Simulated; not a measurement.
# Sc2Pt: a trial structure relaxed, part 2 of 3

Aim: relax a trial structure of Sc2Pt and see where it ends.

DFT PBE, scalar-relativistic, plane waves, PAW.

**5. Full relaxation**

The end of the coarse run is made exact in the group found at a tolerance of 0.06 Å and reduced to its primitive cell.

input.yaml

```yaml
crystal:
  lattice:
    - [4.5982468086, 0.0, 0.0]
    - [0.0, 4.5982468086, 0.0]
    - [0.0, 0.0, 3.209511928]
  atoms:
    - { symbol: Sc, position: [0.5, 0.0, 0.0] }
    - { symbol: Sc, position: [0.0, 0.5, 0.0] }
    - { symbol: Pt, position: [0.5, 0.5, 0.5] }
basis:
  ecutwfc: 420
kpoints:
  mp_grid: { grid: [10, 10, 14] }
hamiltonian:
  xc: pbe
scf:
  occupations: { method: gaussian, width: 0.1 }
output:
  forces: true
  stress: true
  eigenvalues: true
  write_density: true
  write_potential: true
  elf: true
  volumetric_format: npy
relax:
  adjacent_minimum: "off"
  f_tol: 0.01
  max_steps: 80
  cell: { stress_tol: 0.05 }
```

Launch:

```
dft run input.yaml --threads 1 --pin off --max-ram 2560MiB --backend cpu --events-out ev --progress --plain --runs-dir out
```

Standard output:

```text
Warning: RAYON_NUM_THREADS=1 ignored (pool sized by the plan → 1); use --threads N
Engine: dft, aarch64-unknown-linux-gnu
Pseudopotentials: kind: paw
Pseudopotential: Sc, paw, valence charge 11, recommended cutoff 420 eV (normal), Sc.paw
Pseudopotential: Pt, paw, valence charge 18, recommended cutoff 420 eV (normal), Pt.paw
Functional definition: PBE
  parameter kappa = 0.804
  parameter beta = 0.06672455060314922
  exchange = pbe_x(kappa = kappa, mu = beta*pi^2/3)
  correlation = pbe_c(beta = beta)
Crystal: 3 atoms, lattice volume = 67.862 Å³
Basis set: ecut = 420 eV, 1339 PW (Γ), exchange–correlation on 64×64×48 points (8 copies of the dense FFT grid, shifted against one another)
Bands: 24, of which v1, the nominal top of the filled ones, is band 20 counted from 1 (19 counted from 0)
Symmetry: 16 space group operations
Space group: P4/mmm (ITA 123), of the structure as read, at distance tolerance 4.1e-5 Å
k-points: 168 of 1400
Non-local potential: Sc, projectors of the file, l = 0: 3, l = 1: 2, l = 2: 3, l = 3: 1
Non-local potential: Pt, projectors of the file, l = 0: 3, l = 1: 2, l = 2: 2, l = 3: 1
PAW form: soft (Blöchl's): semilocal exchange-correlation on the pseudo side does not see the compensation charge
PAW one-centre angular grid: Sc, 590 points (default); XC on 64 Gauss nodes
PAW one-centre angular grid: Pt, 590 points (default); XC on 64 Gauss nodes
Initial density: superposition of atomic densities (neutral atoms: chi_scale 0, normalization atom), corrected by the library's trained network
Initial wavefunctions: pseudopotential atomic-orbital guess
Functional: x = pbe(κ = 0.804, μ = 0.2195149727645171), c = pbe(β = 0.06672455060314922)
SCF iter   1: F=—  HF=-16796.758026 eV  |F-HF|=—  |Δ(HF+E_count)|=         —  Δρ=7.87e-3  dr2=6.37e-2  ethr=1.77e-3  ⟨swp⟩=3.9  Hψ=13727  notcnv=0
preconditioner: auto → Kerker (q_TF=auto, 2.498 Å⁻¹)  [metal: Δε(μ)=0.003 eV  Ē_g=4.206 eV  σ=0.100 eV  W_gap=0.02  n_scr=18 (ndim 8)  ℏωp=18.0 eV  f_vac=0.000  D(μ)=3.33/eV (n_scr^D=30)]
SCF iter   2: F=—  HF=-16796.751520 eV  |F-HF|=—  |Δ(HF+E_count)|=   6.51e-3  Δρ=4.48e-3  dr2=2.54e-2  ethr=1.59e-4  ⟨swp⟩=1.0  Hψ=5376  notcnv=0
SCF iter   3: F=—  HF=-16796.747100 eV  |F-HF|=—  |Δ(HF+E_count)|=   4.42e-3  Δρ=9.41e-4  dr2=1.40e-3  ethr=6.35e-5  ⟨swp⟩=1.9  Hψ=4351  notcnv=0
SCF iter   4: F=—  HF=-16796.746870 eV  |F-HF|=—  |Δ(HF+E_count)|=   2.30e-4  Δρ=3.00e-4  dr2=9.19e-5  ethr=3.51e-6  ⟨swp⟩=2.0  Hψ=4423  notcnv=0
SCF iter   5: F=—  HF=-16796.746758 eV  |F-HF|=—  |Δ(HF+E_count)|=   1.12e-4  Δρ=8.26e-5  dr2=5.45e-6  ethr=2.30e-7  ⟨swp⟩=2.0  Hψ=4591  notcnv=0
SCF iter   6: F=—  HF=-16796.746759 eV  |F-HF|=—  |Δ(HF+E_count)|=   1.68e-6  Δρ=2.30e-5  dr2=5.26e-7  ethr=1.36e-8  ⟨swp⟩=2.4  Hψ=5347  notcnv=0
SCF iter   7: F=-16796.746759 eV  HF=-16796.746759 eV  |F-HF|=4.58e-9  |Δ(HF+E_count)|=   1.42e-7  Δρ=6.44e-6  dr2=4.26e-8  ethr=2.50e-10  ⟨swp⟩=7.9  Hψ=23326  notcnv=0
the search or the solves at the SCF's close seem to have found levels that the self-consistency loop had missed (the run counts 2). By its estimate they hold under 1e-12 electrons; where the run keeps them, the occupations were computed again with them
SCF 1 converged in 7 iterations: F = -16796.746759 eV  dr2 = 4.26e-8
relax step   1: F+E_penalty+E_count = -16796.74675946 eV  Δ(F+E_penalty+E_count) = +0.000e0 eV  max|allowed force component| = 4.181e-29 eV/Å  Δτ_max = 0.0000 Å  P = +0.007 GPa  Ω = 67.862 Å³  (7 SCF iters, dr2 threshold 1.00e-7 eV, accepted)
Crystal: 3 atoms, lattice volume = 67.877 Å³
Basis set: ecut = 420 eV, 1323 PW (Γ), exchange–correlation on 64×64×48 points (8 copies of the dense FFT grid, shifted against one another)
Initial density: handed on by an earlier stage of this run
Initial wavefunctions: those handed on with the density
iter 1 solved again at ethr=1.39e-5 eV; its pass at ethr=3.10e-3 eV (dr2=5.57e-3 eV) is discarded
SCF iter   1: F=—  HF=-16796.750678 eV  |F-HF|=—  |Δ(HF+E_count)|=         —  Δρ=2.49e-3  dr2=5.20e-3  ethr=1.39e-5  ⟨swp⟩=1.6  Hψ=21410  notcnv=0
preconditioner: auto → Kerker (q_TF=auto, 2.498 Å⁻¹)  [metal: Δε(μ)=0.008 eV  Ē_g=4.158 eV  σ=0.100 eV  W_gap=0.05  n_scr=18 (ndim 8)  ℏωp=18.0 eV  f_vac=0.000  D(μ)=3.77/eV (n_scr^D=38)]
SCF iter   2: F=—  HF=-16796.749769 eV  |F-HF|=—  |Δ(HF+E_count)|=   9.10e-4  Δρ=1.10e-3  dr2=1.12e-3  ethr=1.30e-5  ⟨swp⟩=1.0  Hψ=4035  notcnv=0
SCF iter   3: F=—  HF=-16796.749468 eV  |F-HF|=—  |Δ(HF+E_count)|=   3.01e-4  Δρ=2.44e-4  dr2=6.48e-5  ethr=2.79e-6  ⟨swp⟩=2.1  Hψ=4870  notcnv=0
SCF iter   4: F=—  HF=-16796.749346 eV  |F-HF|=—  |Δ(HF+E_count)|=   1.22e-4  Δρ=5.98e-5  dr2=4.19e-6  ethr=1.62e-7  ⟨swp⟩=2.0  Hψ=5247  notcnv=0
SCF iter   5: F=—  HF=-16796.749346 eV  |F-HF|=—  |Δ(HF+E_count)|=   2.37e-7  Δρ=1.75e-5  dr2=3.15e-7  ethr=1.05e-8  ⟨swp⟩=1.2  Hψ=4075  notcnv=0
SCF iter   6: F=-16796.749346 eV  HF=-16796.749346 eV  |F-HF|=6.11e-9  |Δ(HF+E_count)|=   2.42e-8  Δρ=4.43e-6  dr2=2.01e-8  ethr=7.50e-10  ⟨swp⟩=7.5  Hψ=22711  notcnv=0
SCF 2 converged in 6 iterations: F = -16796.749346 eV  dr2 = 2.01e-8
relax step   2: F+E_penalty+E_count = -16796.74934587 eV  Δ(F+E_penalty+E_count) = -2.586e-3 eV  max|allowed force component| = 3.700e-28 eV/Å  Δτ_max = 0.0000 Å  P = -0.043 GPa  Ω = 67.877 Å³  energy of the carried Pulay correction = -1.362e-5 eV  (6 SCF iters, dr2 threshold 3.00e-7 eV, accepted)
Crystal: 3 atoms, lattice volume = 67.733 Å³
iter 1 solved again at ethr=1.90e-5 eV; its pass at ethr=3.10e-3 eV (dr2=7.58e-3 eV) is discarded
SCF iter   1: F=—  HF=-16796.751899 eV  |F-HF|=—  |Δ(HF+E_count)|=         —  Δρ=2.74e-3  dr2=7.09e-3  ethr=1.90e-5  ⟨swp⟩=1.8  Hψ=21389  notcnv=0
preconditioner: auto → Kerker (q_TF=auto, 2.499 Å⁻¹)  [metal: Δε(μ)=0.011 eV  Ē_g=4.172 eV  σ=0.100 eV  W_gap=0.06  n_scr=18 (ndim 8)  ℏωp=18.0 eV  f_vac=0.000  D(μ)=3.66/eV (n_scr^D=38)]
SCF iter   2: F=—  HF=-16796.750846 eV  |F-HF|=—  |Δ(HF+E_count)|=   1.05e-3  Δρ=1.14e-3  dr2=1.31e-3  ethr=1.77e-5  ⟨swp⟩=1.2  Hψ=4074  notcnv=0
SCF iter   3: F=—  HF=-16796.750540 eV  |F-HF|=—  |Δ(HF+E_count)|=   3.06e-4  Δρ=2.53e-4  dr2=6.39e-5  ethr=3.28e-6  ⟨swp⟩=2.0  Hψ=4731  notcnv=0
SCF iter   4: F=—  HF=-16796.750425 eV  |F-HF|=—  |Δ(HF+E_count)|=   1.15e-4  Δρ=6.02e-5  dr2=3.83e-6  ethr=1.60e-7  ⟨swp⟩=2.0  Hψ=5156  notcnv=0
SCF iter   5: F=—  HF=-16796.750425 eV  |F-HF|=—  |Δ(HF+E_count)|=   2.87e-7  Δρ=1.79e-5  dr2=3.26e-7  ethr=9.58e-9  ⟨swp⟩=1.4  Hψ=4176  notcnv=0
SCF iter   6: F=-16796.750425 eV  HF=-16796.750425 eV  |F-HF|=1.36e-8  |Δ(HF+E_count)|=   2.12e-8  Δρ=5.08e-6  dr2=3.00e-8  ethr=6.12e-10  ⟨swp⟩=7.8  Hψ=23511  notcnv=0
the search or the solves at the SCF's close seem to have found levels that the self-consistency loop had missed (the run counts 1). By its estimate they hold under 1e-12 electrons; where the run keeps them, the occupations were computed again with them
SCF 3 converged in 6 iterations: F = -16796.750425 eV  dr2 = 3.00e-8
relax step   3: F+E_penalty+E_count = -16796.75042503 eV  Δ(F+E_penalty+E_count) = -1.079e-3 eV  max|allowed force component| = 1.157e-29 eV/Å  Δτ_max = 0.0000 Å  P = +0.091 GPa  Ω = 67.733 Å³  energy of the carried Pulay correction = +1.022e-5 eV  (6 SCF iters, dr2 threshold 2.45e-7 eV, accepted)
Crystal: 3 atoms, lattice volume = 67.874 Å³
iter 1 solved again at ethr=4.45e-6 eV; its pass at ethr=3.10e-3 eV (dr2=1.78e-3 eV) is discarded
SCF iter   1: F=—  HF=-16796.750811 eV  |F-HF|=—  |Δ(HF+E_count)|=         —  Δρ=1.26e-3  dr2=1.08e-3  ethr=4.45e-6  ⟨swp⟩=2.0  Hψ=22156  notcnv=0
preconditioner: auto → Kerker (q_TF=auto, 2.498 Å⁻¹)  [metal: Δε(μ)=0.003 eV  Ē_g=4.183 eV  σ=0.100 eV  W_gap=0.02  n_scr=18 (ndim 8)  ℏωp=18.0 eV  f_vac=0.000  D(μ)=3.56/eV (n_scr^D=38)]
SCF iter   2: F=—  HF=-16796.750595 eV  |F-HF|=—  |Δ(HF+E_count)|=   2.16e-4  Δρ=6.56e-4  dr2=3.36e-4  ethr=2.69e-6  ⟨swp⟩=1.0  Hψ=4034  notcnv=0
SCF iter   3: F=—  HF=-16796.750491 eV  |F-HF|=—  |Δ(HF+E_count)|=   1.04e-4  Δρ=1.01e-4  dr2=1.02e-5  ethr=8.40e-7  ⟨swp⟩=2.0  Hψ=5321  notcnv=0
SCF iter   4: F=—  HF=-16796.750397 eV  |F-HF|=—  |Δ(HF+E_count)|=   9.34e-5  Δρ=2.87e-5  dr2=9.19e-7  ethr=2.54e-8  ⟨swp⟩=2.1  Hψ=4996  notcnv=0
SCF iter   5: F=—  HF=-16796.750397 eV  |F-HF|=—  |Δ(HF+E_count)|=   4.87e-8  Δρ=8.81e-6  dr2=7.55e-8  ethr=2.30e-9  ⟨swp⟩=1.8  Hψ=4690  notcnv=0
SCF iter   6: F=-16796.750397 eV  HF=-16796.750397 eV  |F-HF|=1.75e-9  |Δ(HF+E_count)|=   8.10e-9  Δρ=2.35e-6  dr2=6.28e-9  ethr=1.35e-10  ⟨swp⟩=7.1  Hψ=21593  notcnv=0
the search or the solves at the SCF's close seem to have found levels that the self-consistency loop had missed (the run counts 1). By its estimate they hold under 1e-12 electrons; where the run keeps them, the occupations were computed again with them
SCF 4 converged in 6 iterations: F = -16796.750397 eV  dr2 = 6.28e-9
relax step   4: F+E_penalty+E_count = -16796.75039714 eV  Δ(F+E_penalty+E_count) = +2.789e-5 eV  max|allowed force component| = 9.992e-30 eV/Å  Δτ_max = 0.0000 Å  P = -0.138 GPa  Ω = 67.874 Å³  energy of the carried Pulay correction = -2.785e-5 eV  (6 SCF iters, dr2 threshold 5.40e-8 eV, accepted)
Crystal: 3 atoms, lattice volume = 67.782 Å³
iter 1 solved again at ethr=9.44e-7 eV; its pass at ethr=3.10e-3 eV (dr2=3.77e-4 eV) is discarded
SCF iter   1: F=—  HF=-16796.750729 eV  |F-HF|=—  |Δ(HF+E_count)|=         —  Δρ=5.94e-4  dr2=2.33e-4  ethr=9.44e-7  ⟨swp⟩=2.2  Hψ=21396  notcnv=0
preconditioner: auto → Kerker (q_TF=auto, 2.499 Å⁻¹)  [metal: Δε(μ)=0.004 eV  Ē_g=4.188 eV  σ=0.100 eV  W_gap=0.02  n_scr=18 (ndim 8)  ℏωp=18.0 eV  f_vac=0.000  D(μ)=3.67/eV (n_scr^D=38)]
SCF iter   2: F=—  HF=-16796.750683 eV  |F-HF|=—  |Δ(HF+E_count)|=   4.56e-5  Δρ=3.14e-4  dr2=7.63e-5  ethr=5.83e-7  ⟨swp⟩=1.0  Hψ=4033  notcnv=0
SCF iter   3: F=—  HF=-16796.750561 eV  |F-HF|=—  |Δ(HF+E_count)|=   1.22e-4  Δρ=4.67e-5  dr2=2.25e-6  ethr=1.91e-7  ⟨swp⟩=2.0  Hψ=5294  notcnv=0
SCF iter   4: F=—  HF=-16796.750561 eV  |F-HF|=—  |Δ(HF+E_count)|=   5.99e-7  Δρ=1.23e-5  dr2=1.38e-7  ethr=5.64e-9  ⟨swp⟩=2.0  Hψ=4853  notcnv=0
iter 5 did not close the SCF: its close was put off for the readings that it lacked (scf_convergence_deferred on its scf_iter line)
SCF iter   5: F=-16796.750561 eV  HF=-16796.750561 eV  |F-HF|=1.00e-9  |Δ(HF+E_count)|=   4.03e-9  Δρ=4.03e-6  dr2=1.56e-8  ethr=3.44e-10  ⟨swp⟩=2.2  Hψ=5628  notcnv=0
SCF iter   6: F=-16796.750561 eV  HF=-16796.750561 eV  |F-HF|=3.31e-10  |Δ(HF+E_count)|=  9.20e-10  Δρ=1.13e-6  dr2=1.46e-9  ethr=3.89e-11  ⟨swp⟩=5.0  Hψ=21767  notcnv=0
SCF 5 converged in 6 iterations: F = -16796.750561 eV  dr2 = 1.46e-9
relax step   5: F+E_penalty+E_count = -16796.75056084 eV  Δ(F+E_penalty+E_count) = -1.637e-4 eV  max|allowed force component| = 4.207e-29 eV/Å  Δτ_max = 0.0000 Å  P = +0.004 GPa  Ω = 67.782 Å³  energy of the carried Pulay correction = -3.868e-6 eV  (6 SCF iters, dr2 threshold 9.71e-8 eV, accepted)
Initial wavefunctions: pseudopotential atomic-orbital guess (no wavefunctions were taken with the density)
iter 1 solved again at ethr=5.44e-8 eV; its pass at ethr=3.10e-3 eV (dr2=2.17e-5 eV) is discarded
SCF iter   1: F=—  HF=-16796.750644 eV  |F-HF|=—  |Δ(HF+E_count)|=         —  Δρ=5.66e-5  dr2=1.70e-7  ethr=5.44e-8  ⟨swp⟩=3.5  Hψ=25023  notcnv=0
preconditioner: auto → Kerker (q_TF=auto, 2.499 Å⁻¹)  [metal: Δε(μ)=0.004 eV  Ē_g=4.188 eV  σ=0.100 eV  W_gap=0.02  n_scr=18 (ndim 8)  ℏωp=18.0 eV  f_vac=0.000  D(μ)=3.65/eV (n_scr^D=38)]
SCF iter   2: F=—  HF=-16796.750556 eV  |F-HF|=—  |Δ(HF+E_count)|=   8.85e-5  Δρ=2.83e-5  dr2=3.83e-8  ethr=4.25e-10  ⟨swp⟩=2.0  Hψ=6489  notcnv=0
SCF iter   3: F=—  HF=-16796.750558 eV  |F-HF|=—  |Δ(HF+E_count)|=   2.10e-6  Δρ=2.53e-6  dr2=8.22e-10  ethr=9.58e-11  ⟨swp⟩=2.2  Hψ=7325  notcnv=0
SCF iter   4: F=—  HF=-16796.750558 eV  |F-HF|=—  |Δ(HF+E_count)|=   1.03e-8  Δρ=3.12e-7  dr2=4.66e-11  ethr=2.06e-12  ⟨swp⟩=2.5  Hψ=6459  notcnv=0
iter 5 did not close the SCF: its close was put off for the readings that it lacked (scf_convergence_deferred on its scf_iter line)
SCF iter   5: F=-16796.750558 eV  HF=-16796.750558 eV  |F-HF|=3.64e-12  |Δ(HF+E_count)|=    0.00e0  Δρ=7.65e-8  dr2=3.84e-12  ethr=1.00e-12  ⟨swp⟩=1.0  Hψ=4032  notcnv=0
iter 6 did not close the SCF: its close was put off for the readings that it lacked (scf_convergence_deferred on its scf_iter line)
SCF iter   6: F=-16796.750558 eV  HF=-16796.750558 eV  |F-HF|=3.64e-12  |Δ(HF+E_count)|=  7.28e-12  Δρ=2.28e-8  dr2=5.57e-13  ethr=1.00e-12  ⟨swp⟩=1.0  Hψ=4032  notcnv=0
iter 7 did not close the SCF: its close was put off for the readings that it lacked (scf_convergence_deferred on its scf_iter line)
SCF iter   7: F=-16796.750558 eV  HF=-16796.750558 eV  |F-HF|=0.00e0  |Δ(HF+E_count)|=    0.00e0  Δρ=6.50e-9  dr2=7.29e-14  ethr=1.00e-12  ⟨swp⟩=1.0  Hψ=4032  notcnv=0
iter 8 did not close the SCF: its close was put off for the readings that it lacked (scf_convergence_deferred on its scf_iter line)
SCF iter   8: F=-16796.750558 eV  HF=-16796.750558 eV  |F-HF|=3.64e-12  |Δ(HF+E_count)|=    0.00e0  Δρ=1.74e-9  dr2=5.02e-15  ethr=1.00e-12  ⟨swp⟩=1.0  Hψ=4032  notcnv=0
SCF iter   9: F=-16796.750558 eV  HF=-16796.750558 eV  |F-HF|=0.00e0  |Δ(HF+E_count)|=  3.64e-12  Δρ=4.53e-10  dr2=2.17e-16  ethr=1.00e-12  ⟨swp⟩=2.0  Hψ=9395  notcnv=0
SCF 6 converged in 9 iterations: F = -16796.750558 eV  dr2 = 2.17e-16
relax step   6: F+E_penalty+E_count = -16796.75055769 eV  Δ(F+E_penalty+E_count) = +3.155e-6 eV  max|allowed force component| = 9.466e-29 eV/Å  Δτ_max = 0.0000 Å  P = +0.004 GPa  Ω = 67.782 Å³  stress off target by 1.13e-2 GPa  SCF on the basis re-selected at this cell (its energy is not comparable with the rows above)  (9 SCF iters)
basis re-selected at this cell: Δ(F+E_penalty+E_count) = +3.155e-6 eV, ΔP = -0.000 GPa vs the last step (what re-selecting the basis moved, of the pressure what is left beyond the Pulay correction that the steps carried, after the strain that the cell walked since its last selection, with what the two solves' SCF thresholds leave and, on support functions, any second-order correction that the steps lacked; it is no measure of the basis error at this ecutwfc). This SCF's stress stands 1.13e-2 GPa from its target on what of the cell is left free (relax.cell.stress_tol is 5.00e-2 GPa) and its largest allowed force component is 9.47e-29 eV/Å (relax.f_tol is 1.00e-2 eV/Å): within both
SCF converged after 9 iterations
Free energy (F): -16796.750558 eV
Harris-Foulkes:  -16796.750558 eV  (|F-HF|=0.00e0)
Internal energy: -16796.732303 eV  (E = F + TS)
E sigma→0 (E₀):  -16796.741430 eV
Entropy (-TS):   -0.018255 eV (-6.085 meV/atom)
Fermi energy:    11.969462 eV
--- Per-component energies (eV) ---
  E_band       = -629.635917
  E_kinetic    = 1159.897232
  E_local      = -4355.526623  (includes V_loc(G=0)·N_el)
  E_nonlocal   = 362.860381
  E_hartree    = 1643.445158
  E_xc         = -471.703118
  E_vxc        = -562.743439  (∫ρ·V_xc dr)
  E_paw        = -11364.537452  (= ΣΔE_a)
  E_vpaw       = -521.013988  (= ΣTr[D̂ρ^β])
  E_aug_tail   = 0.000204  (compensation charges beyond the density's cutoff)
  E_ewald      = -3771.168085
  E_smearing   = -0.018255  (= −TS)
  E_closure    = 0.000000  (closes the sum)
  Σ components = -16796.750558   (vs F -16796.750558, Δ=0.00e0)
--- Forces (eV/Å), atoms counted from 1 ---
  atom   1  Sc     0.00000000     0.00000000     0.00000000
  atom   2  Sc     0.00000000    -0.00000000     0.00000000
  atom   3  Pt     0.00000000     0.00000000     0.00000000
  max |Σ_I F_I| component: 1.70e-28 eV/Å
--- Stress (GPa, compression-positive) ---
        0.011261       0.000000       0.000000
        0.000000       0.011261       0.000000
        0.000000       0.000000      -0.009437
  P = ⅓ Tr σ = 0.0044 GPa (0.044 kbar)
--- Band table (eV; the first three rows and the last of 168) ---
  k-point 0: bands = ["-86.8499", "-41.0472", "-41.0472", "-41.0332", "-37.9258", "-37.8886", "-16.6718", "-16.6718", "-16.4323", "-16.4323", "-16.3605", "-16.3293", "4.8991", "7.0113", "7.5565", "7.9665", "8.6522", "8.6522", "10.6649", "12.9423", "13.0207", "13.1387", "13.1756", "13.1756"]
  k-point 1: bands = ["-86.8498", "-41.0469", "-41.0469", "-41.0364", "-37.9239", "-37.8871", "-16.6703", "-16.6703", "-16.4314", "-16.4314", "-16.3766", "-16.3443", "5.0128", "7.0861", "7.6024", "8.0005", "8.6141", "8.6141", "10.7018", "12.9556", "12.9556", "12.9868", "13.0989", "13.1133"]
  k-point 2: bands = ["-86.8496", "-41.0461", "-41.0461", "-41.0454", "-37.9187", "-37.8828", "-16.6662", "-16.6662", "-16.4287", "-16.4287", "-16.4214", "-16.3861", "5.3473", "7.3018", "7.7303", "8.0990", "8.5097", "8.5097", "10.8078", "12.5154", "12.5154", "12.9833", "13.1017", "13.3879"]
  k-point 167: bands = ["-86.8482", "-41.0944", "-41.0418", "-41.0418", "-37.8755", "-37.8755", "-16.7056", "-16.6394", "-16.6394", "-16.5486", "-16.5036", "-16.3363", "7.0773", "7.0773", "7.6830", "7.9345", "7.9725", "11.0783", "12.3523", "12.5037", "12.9632", "12.9632", "13.6048", "13.6048"]
--- Relaxed structure (5 steps of the walk, 5 accepted, 1 SCFs on fresh bases) ---
  F+E_penalty+E_count = -16796.75055769 eV   max|allowed force component| = 9.466e-29 eV/Å   (the final SCF, on the basis selected at the relaxed cell)
  cell:  # Å, volume = 67.7816 Å³
    - [4.647413312891807, 3.2567381333378902e-34, 0.0]
    - [2.1711587555585935e-34, 4.647413312891807, 0.0]
    - [0.0, 0.0, 3.138264044460673]
  atoms:
    - { symbol: Sc, position: [0.49999999999999994, -1.4827101542304786e-37, 0.0] }
    - { symbol: Sc, position: [4.482215753593365e-37, 0.49999999999999994, 0.0] }
    - { symbol: Pt, position: [0.49999999999999994, 0.49999999999999994, 0.4999999999999999] }
```

It took 1.7 min on 1 thread of Arm Neoverse V1, shared host; peak memory 0.51 GiB.

Step by step:

| step | energy from step 1 (eV/cell) | largest force component (eV/Å) | pressure (GPa) | volume (Å³) |
| --- | --- | --- | --- | --- |
| 1 | 0.0000 | 0.0000 | 0.01 | 67.86 |
| 2 | -0.0026 | 0.0000 | -0.04 | 67.88 |
| 3 | -0.0037 | 0.0000 | 0.09 | 67.73 |
| 4 | -0.0036 | 0.0000 | -0.14 | 67.87 |
| 5 | -0.0038 | 0.0000 | 0.00 | 67.78 |
| 6 | -0.0038 | 0.0000 | 0.00 | 67.78 |

Step 1 is the start. Step 6 repeats the geometry before it on a plane-wave basis chosen anew for that cell, so its energy need not be comparable with the rows above.

|  | before | after | change |
| --- | --- | --- | --- |
| a (Å) | 4.598 | 4.647 | +1.1 % |
| b (Å) | 4.598 | 4.647 | +1.1 % |
| c (Å) | 3.210 | 3.138 | -2.2 % |
| volume (Å³/atom) | 22.62 | 22.59 | -0.1 % |
| shortest distance (Å) | 2.804 | 2.804 | 0.0 % |
| space group (0.01 Å) | P4/mmm | P4/mmm | same |

The run keeps the 16 symmetry operations of the start, so it could not have lowered the symmetry.

Density in a lattice plane of the grid's cell (edges 4.65 and 3.14 Å, at 0.500 of the third edge), which holds Sc and Pt.

Values in e/Å³, 8 rows by 12 columns:
```
 5.94  3.92  0.77  0.22  0.26  0.37  0.43  0.37  0.26  0.22  0.77  3.92
 1.17  0.73  0.30  0.30  0.58  1.48  2.29  1.48  0.58  0.30  0.30  0.73
 0.16  0.17  0.22  0.42  1.58  6.07  8.80  6.07  1.58  0.42  0.22  0.17
 0.11  0.14  0.22  0.49  2.48  8.93 12.11  8.93  2.48  0.49  0.22  0.14
 0.16  0.17  0.22  0.42  1.58  6.07  8.80  6.07  1.58  0.42  0.22  0.17
 1.17  0.73  0.30  0.30  0.58  1.48  2.29  1.48  0.58  0.30  0.30  0.73
 5.94  3.92  0.77  0.22  0.26  0.37  0.43  0.37  0.26  0.22  0.77  3.92
 7.41  6.01  1.24  0.20  0.19  0.23  0.25  0.23  0.19  0.20  1.24  6.01
```
Columns run along the first of these edges and rows up along the second, over one cell in 12 and 8 even steps from the bottom left corner. Atoms in the plane (fractional): Sc at (0.00, 0.00), Pt at (0.50, 0.50).

ELF in the same plane.

Values, 8 rows by 12 columns:
```
0.56 0.75 0.40 0.13 0.34 0.30 0.27 0.30 0.34 0.13 0.40 0.75
0.55 0.42 0.14 0.32 0.34 0.41 0.46 0.41 0.34 0.32 0.14 0.42
0.05 0.11 0.34 0.38 0.44 0.64 0.68 0.64 0.44 0.38 0.34 0.11
0.11 0.27 0.49 0.36 0.50 0.68 0.68 0.68 0.50 0.36 0.49 0.27
0.05 0.11 0.34 0.38 0.44 0.64 0.68 0.64 0.44 0.38 0.34 0.11
0.55 0.42 0.14 0.32 0.34 0.41 0.46 0.41 0.34 0.32 0.14 0.42
0.56 0.75 0.40 0.13 0.34 0.30 0.27 0.30 0.34 0.13 0.40 0.75
0.00 0.56 0.53 0.07 0.28 0.32 0.30 0.32 0.28 0.07 0.53 0.56
```
Columns run along the first of these edges and rows up along the second, over one cell in 12 and 8 even steps from the bottom left corner. Atoms in the plane (fractional): Sc at (0.00, 0.00), Pt at (0.50, 0.50).

Both are smooth fields of the valence electrons: close to the nuclei they are not physical.

Outside the cores ELF peaks at 0.53 between the atoms, 1.9 Å from Pt.

[end of part 2 of 3]
